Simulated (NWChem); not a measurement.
System: C4H8O; SMILES C/C=C/OC

```xyz
13

C     -0.2438     2.4871    -0.0004
C      0.4612     1.1718    -0.0019
C     -0.1633    -0.0096     0.0048
O      0.4991    -1.1865     0.0060
C     -0.2940    -2.3390    -0.0002
H      0.0195     3.0918    -0.8851
H     -1.3378     2.3629     0.0035
H      0.0250     3.0926     0.8822
H      1.5568     1.1651    -0.0081
H     -1.2611    -0.0778     0.0110
H      0.3836    -3.2031     0.0021
H     -0.9418    -2.4005     0.8938
H     -0.9322    -2.3977    -0.9012
```
Atoms are numbered in this order, from 1.

Results from NWChem. Pople sets run with spherical d functions. Coordinates come from a PBE0/def2-SVP optimisation. No frequency run checked for a minimum. Level: B3LYP/6-31G* with COSMO at NWChem's default radii, gas-phase geometry; rows give the dielectric constant.

For dielectric constant 11.7:

```
Property                                   Result
-----------------------------------------  ------
electrostatic solvation energy (kcal/mol)    -3.0
dipole in solution (D)                       1.84
```

Question: What are these values for dielectric constant 2.4?

Answer: 
| Property | Value |
|---|---|
| electrostatic solvation energy (kcal/mol) | -1.8 |
| dipole in solution (D) | 1.66 |
